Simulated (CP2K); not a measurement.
# revPBE-D3(BJ)/TZV2P-MOLOPT-PBE-GTH (core potential) run of InSiH5 (SMILES [SiH3][InH2]), part 2 of 2

CP2K 2026.2. The steps go on from the part before.

## 3. The distorted shape, same level

Contents of qs.inp:

```
&GLOBAL
 PROJECT qs
 RUN_TYPE ENERGY
 PRINT_LEVEL MEDIUM
&END GLOBAL

&FORCE_EVAL
 METHOD Quickstep
 &DFT
  BASIS_SET_FILE_NAME BASIS_MOLOPT_UZH
  POTENTIAL_FILE_NAME POTENTIAL_UZH
  # Quickstep
  &QS
   METHOD GPW
   EPS_DEFAULT 1.0E-10
  &END QS
  &MGRID
   CUTOFF 400
   REL_CUTOFF 50
   NGRIDS 4
  &END MGRID
  &POISSON
   PERIODIC NONE
   POISSON_SOLVER MULTIPOLE
  &END POISSON
  # SCF settings
  &SCF
   SCF_GUESS ATOMIC
   EPS_SCF 1.0E-06
   MAX_SCF 100
   ADDED_MOS 5
   &DIAGONALIZATION
    ALGORITHM STANDARD
   &END DIAGONALIZATION
   &MIXING
    METHOD PULAY_MIXING
    ALPHA 0.4
    NBUFFER 8
   &END MIXING
  &END SCF
  # functional
  &XC
   &XC_FUNCTIONAL
    &PBE
     PARAMETRIZATION REVPBE
    &END PBE
   &END XC_FUNCTIONAL
   &VDW_POTENTIAL
    POTENTIAL_TYPE PAIR_POTENTIAL
    &PAIR_POTENTIAL
     TYPE DFTD3(BJ)
     PARAMETER_FILE_NAME dftd3.dat
     REFERENCE_FUNCTIONAL revPBE
     R_CUTOFF 15
    &END PAIR_POTENTIAL
   &END VDW_POTENTIAL
  &END XC
  # extra output
  &PRINT
   &MOMENTS
    PERIODIC F
    REFERENCE COM
    MAX_MOMENT 1
   &END MOMENTS
   &MO ON
    ENERGIES T
    OCCUPATION_NUMBERS T
    NDIGITS 6
    &EACH
     QS_SCF 0
    &END EACH
    ADD_LAST NUMERIC
   &END MO
   &HIRSHFELD OFF
   &END HIRSHFELD
  &END PRINT
 &END DFT
 &SUBSYS
  &CELL
   ABC 12.1 11.1 11
   PERIODIC NONE
  &END CELL
  &COORD
   Si     5.387201     4.919100     4.961900
   In     6.885101     6.398200     6.444500
   H      3.498599     5.270613     5.193945
   H      5.622301     3.477300     5.258100
   H      5.716301     5.135100     3.524000
   H      6.233401     7.622700     7.476000
   H      8.601401     6.182400     6.423100
  &END COORD
  &KIND Si
   BASIS_SET TZV2P-MOLOPT-PBE-GTH-q4
   POTENTIAL GTH-PBE-q4
  &END KIND
  &KIND In
   BASIS_SET TZV2P-MOLOPT-PBE-GTH-q13
   POTENTIAL GTH-PBE-q13
  &END KIND
  &KIND H
   BASIS_SET TZV2P-MOLOPT-PBE-GTH-q1
   POTENTIAL GTH-PBE-q1
  &END KIND
 &END SUBSYS
&END FORCE_EVAL
```

Launch:

```console
$ OMP_NUM_THREADS=1 cp2k.psmp -i qs.inp > qs.out 2>&1
```

Log:

```text
CP2K| version string:                                       CP2K version 2026.2
 CP2K| Input file name                                                    qs.inp

 GLOBAL| Basis set file name                                    BASIS_MOLOPT_UZH
 GLOBAL| Potential file name                                       POTENTIAL_UZH
 GLOBAL| Coordinate file name                                      __STD_INPUT__
 GLOBAL| Method name                                                        CP2K
 GLOBAL| Project name                                                         qs
 GLOBAL| Run type                                                         ENERGY
 GLOBAL| FFT library                                                       FFTW3
 GLOBAL| Diagonalization library                                       ScaLAPACK
 GLOBAL| Global print level                                               MEDIUM
 GLOBAL| Total number of message passing processes                             1
 GLOBAL| Number of threads for this process                                    1
 GLOBAL| CPU model name                                                  UNKNOWN

 CELL| Volume [angstrom^3]:                                          1477.410000
 CELL| Vector a [angstrom]:      12.100     0.000     0.000   |a| =    12.100000
 CELL| Vector b [angstrom]:       0.000    11.100     0.000   |b| =    11.100000
 CELL| Vector c [angstrom]:       0.000     0.000    11.000   |c| =    11.000000
 CELL| Angle (b,c), alpha [degree]:                                    90.000000
 CELL| Angle (a,c), beta  [degree]:                                    90.000000
 CELL| Angle (a,b), gamma [degree]:                                    90.000000
 CELL| Numerically orthorhombic:                                             YES
 CELL| Periodicity                                                          NONE

 GENERATE|  Preliminary Number of Bonds generated:                             0
 GENERATE|  Achieved consistency in connectivity generation.

 PW_GRID| Information for grid number                                          1
 PW_GRID| Cutoff [a.u.]                                                     21.7
 PW_GRID| spherical cutoff:                                                   NO
 PW_GRID|   Bounds   1              0      49                Points:          50
 PW_GRID|   Bounds   2              0      49                Points:          50
 PW_GRID|   Bounds   3              0      49                Points:          50
 PW_GRID| Volume element (a.u.^3)  0.7976E-01     Volume (a.u.^3)      9970.0570
 PW_GRID| Grid span                                                    HALFSPACE

 DFT| Spin restricted Kohn-Sham (RKS) calculation                            RKS
 DFT| Multiplicity                                                             1
 DFT| Number of spin states                                                    1
 DFT| Charge                                                                   0
 DFT| Self-interaction correction (SIC)                                       NO
 DFT| Cutoffs: density                                              1.000000E-10
 DFT|          gradient                                             1.000000E-10
 DFT|          tau                                                  1.000000E-10
 DFT|          cutoff_smoothing_range                               0.000000E+00
 DFT| XC density smoothing                                                  NONE
 DFT| XC derivatives                                                          PW

 FUNCTIONAL| PBE:

 vdW POTENTIAL|                                                   Pair Potential
 vdW POTENTIAL|          DFT-D3 (Version 3.1)
 vdW POTENTIAL|          Potential Form: S. Grimme et al, JCP 132: 154104 (2010)
 vdW POTENTIAL|          BJ Damping: S. Grimme et al, JCC 32: 1456 (2011)
 vdW POTENTIAL|          Cutoff Radius [Bohr]:                             28.35
 vdW POTENTIAL|          s6 Scaling Factor:                               1.0000
 vdW POTENTIAL|          a1 Damping Factor:                               0.5238
 vdW POTENTIAL|          s8 Scaling Factor:                               2.3550
 vdW POTENTIAL|          a2 Damping Factor:                               3.5016
 vdW POTENTIAL|          Cutoff for CN calculation:                   0.1000E-05

 QS| Method:                                                                 GPW
 QS| Density plane wave grid type                        NON-SPHERICAL FULLSPACE
 QS| Number of grid levels:                                                    4
 QS| Density cutoff [a.u.]:                                                200.0
 QS| Multi grid cutoff [a.u.]: 1) grid level                               200.0
 QS|                           2) grid level                                66.7
 QS|                           3) grid level                                22.2
 QS|                           4) grid level                                 7.4
 QS| Grid level progression factor:                                          3.0
 QS| Relative density cutoff [a.u.]:                                        25.0
 QS| Interaction thresholds: eps_pgf_orb:                                1.0E-05
 QS|                         eps_filter_matrix:                          0.0E+00
 QS|                         eps_core_charge:                            1.0E-12
 QS|                         eps_rho_gspace:                             1.0E-10
 QS|                         eps_rho_rspace:                             1.0E-10
 QS|                         eps_gvg_rspace:                             1.0E-05
 QS|                         eps_ppl:                                    1.0E-02
[... 142 lines left out ...]
  Step     Update method      Time    Convergence         Total energy    Change
[... 1 line left out ...]
  Decoupling Energy:                                               0.0000755838
[... 1 line left out ...]
  Decoupling Energy:                                               0.0000785748
[... 1 line left out ...]
  Decoupling Energy:                                               0.0000618082
[... 1 line left out ...]
  Decoupling Energy:                                               0.0000586900
[... 1 line left out ...]
  Decoupling Energy:                                               0.0000570194
[... 1 line left out ...]
  Decoupling Energy:                                               0.0000557734
[... 1 line left out ...]
  Decoupling Energy:                                               0.0000549356
[... 1 line left out ...]
  Decoupling Energy:                                               0.0000542782
[... 1 line left out ...]
  Decoupling Energy:                                               0.0000538782
[... 1 line left out ...]
  Decoupling Energy:                                               0.0000535996
[... 1 line left out ...]
  Decoupling Energy:                                               0.0000534291
[... 1 line left out ...]
  Decoupling Energy:                                               0.0000533627
[... 1 line left out ...]
  Decoupling Energy:                                               0.0000533481
[... 1 line left out ...]
  Decoupling Energy:                                               0.0000533504
[... 1 line left out ...]
  Decoupling Energy:                                               0.0000533541
[... 1 line left out ...]
  Decoupling Energy:                                               0.0000533557
[... 1 line left out ...]
  Decoupling Energy:                                               0.0000533575
[... 1 line left out ...]
  Decoupling Energy:                                               0.0000533584
[... 1 line left out ...]
  Decoupling Energy:                                               0.0000533587
[... 2 lines left out ...]
  *** SCF run converged in    19 steps ***

  Electronic density on regular grids:        -21.9999999999        0.0000000001
  Core density on regular grids:               21.9999999976       -0.0000000024
  Total charge density on r-space grids:       -0.0000000024
  Total charge density g-space grids:          -0.0000000024

  Overlap energy of the core charge distribution:               0.00000008030213
  Self energy of the core charge distribution:               -107.25217290877758
  Core Hamiltonian energy:                                     32.49904332163938
  Hartree energy:                                              21.91350300995592
  Exchange-correlation energy:                                -10.28730039233551
  Dispersion energy:                                           -0.01060568019545

  Total energy:                                               -63.13753256941110

 MO| EIGENVALUES AND OCCUPATION NUMBERS
 MO|
 MO|  Index      Eigenvalue [a.u.]        Eigenvalue [eV]             Occupation
 MO|      1              -0.708716             -19.285145               2.000000
 MO|      2              -0.703356             -19.139297               2.000000
 MO|      3              -0.702433             -19.114167               2.000000
[... 12 lines of this table left out ...]
 MO|     16               0.015742               0.428366               0.000000
 MO| Sum:                                                              22.000000
 MO| E(Fermi):           -0.235360 a.u.         -6.404465 eV
 MO| Band gap:            0.130032 a.u.          3.538348 eV

 !-----------------------------------------------------------------------------!
                     Mulliken Population Analysis

 #  Atom  Element  Kind  Atomic population                           Net charge
       1     Si       1          3.745015                              0.254985
       2     In       2         12.730261                              0.269739
       3     H        3          1.128599                             -0.128599
       4     H        3          1.072073                             -0.072073
       5     H        3          1.072082                             -0.072082
       6     H        3          1.125008                             -0.125008
       7     H        3          1.126961                             -0.126961
 # Total charge                             22.000000                 -0.000000

 !-----------------------------------------------------------------------------!

 ELECTRIC/MAGNETIC MOMENTS
  Reference Point [Bohr]             12.41239084     11.50482725     11.59049345
  Charges
    Electronic=    -22.00000000    Core=    22.00000000    Total=    -0.00000000
  Dipoles are based on the traditional operator.
  Dipole moment [Debye]
    X=  0.7653149E+00 Y=  0.5041508E-01 Z=  0.9232872E-01  Total=      0.7725109

 ENERGY| Total FORCE_EVAL ( QS ) energy [hartree]            -63.137532569411100

 MEMORY| Estimated peak process memory [MiB]                                1841

 -------------------------------------------------------------------------------
 ----                             MULTIGRID INFO                            ----
 -------------------------------------------------------------------------------
 count for grid        1:          20256          cutoff [a.u.]          200.00
 count for grid        2:          24033          cutoff [a.u.]           66.67
 count for grid        3:          16611          cutoff [a.u.]           22.22
 count for grid        4:           9937          cutoff [a.u.]            7.41
 total gridlevel count  :          70837

 -------------------------------------------------------------------------------
 -                                                                             -
 -                                T I M I N G                                  -
 -                                                                             -
 -------------------------------------------------------------------------------
 SUBROUTINE                       CALLS  ASD         SELF TIME        TOTAL TIME
                                MAXIMUM       AVERAGE  MAXIMUM  AVERAGE  MAXIMUM
 CP2K                                 1  1.0    0.169    0.169   37.360   37.360
 qs_energies                          1  2.0    0.000    0.000   36.462   36.462
 scf_env_do_scf                       1  3.0    0.000    0.000   35.809   35.809
 scf_env_do_scf_inner_loop           19  4.0    0.002    0.002   35.808   35.808
 qs_ks_update_qs_env                 19  5.0    0.000    0.000   28.183   28.183
 rebuild_ks_matrix                   19  6.0    0.000    0.000   28.181   28.181
 qs_ks_build_kohn_sham_matrix        19  7.0    0.002    0.002   28.181   28.181
 qs_vxc_create                       19  8.0    0.000    0.000   22.234   22.234
 xc_vxc_pw_create                    19  9.0    0.240    0.240   22.234   22.234
 fft_wrap_pw1pw2                    347 10.1    0.006    0.006   20.756   20.756
 fft_wrap_pw1pw2_200                230 11.4    2.394    2.394   20.199   20.199
 xc_rho_set_and_dset_create          19 10.0    0.197    0.197   13.782   13.782
 fft3d_s                            348 12.1   11.179   11.179   11.185   11.185
 xc_pw_derive                       114 11.0    0.001    0.001   11.070   11.070
 xc_functional_eval                  19 11.0    0.000    0.000    8.879    8.879
 -------------------------------------------------------------------------------

 -------------------------------------------------------------------------------
```

It took 38 s on 1 thread of Arm Neoverse V2, shared host; peak memory 1.8 GiB.

## 4. What came out

The summary covers parts 1 to 2.

Level: revPBE-D3(BJ)/TZV2P-MOLOPT-PBE-GTH (core potential).

```
                                                          quantity          value
                                         first shape: total energy   -63.16939 Eh
                                        first shape: dipole moment         0.09 D
                                          first shape: HOMO energy       -6.33 eV
                                          first shape: LUMO energy       -2.78 eV
                                        first shape: HOMO–LUMO gap        3.55 eV
                                    first shape: dispersion energy  -24.39 kJ/mol
                                     distorted shape: total energy   -63.13753 Eh
                                    distorted shape: dipole moment         0.77 D
                                      distorted shape: HOMO energy       -6.40 eV
                                      distorted shape: LUMO energy       -2.87 eV
                                    distorted shape: HOMO–LUMO gap        3.54 eV
                                distorted shape: dispersion energy  -27.85 kJ/mol
energy change with the Si1–H3 bond stretched from 1.488 to 1.935 Å       0.867 eV
```

What this shows: With the Si1–H3 bond stretched from 1.488 to 1.935 Å the energy rises by 0.87 eV (83.7 kJ/mol). The first shape isn't relaxed at this level, so the change isn't measured from a minimum.
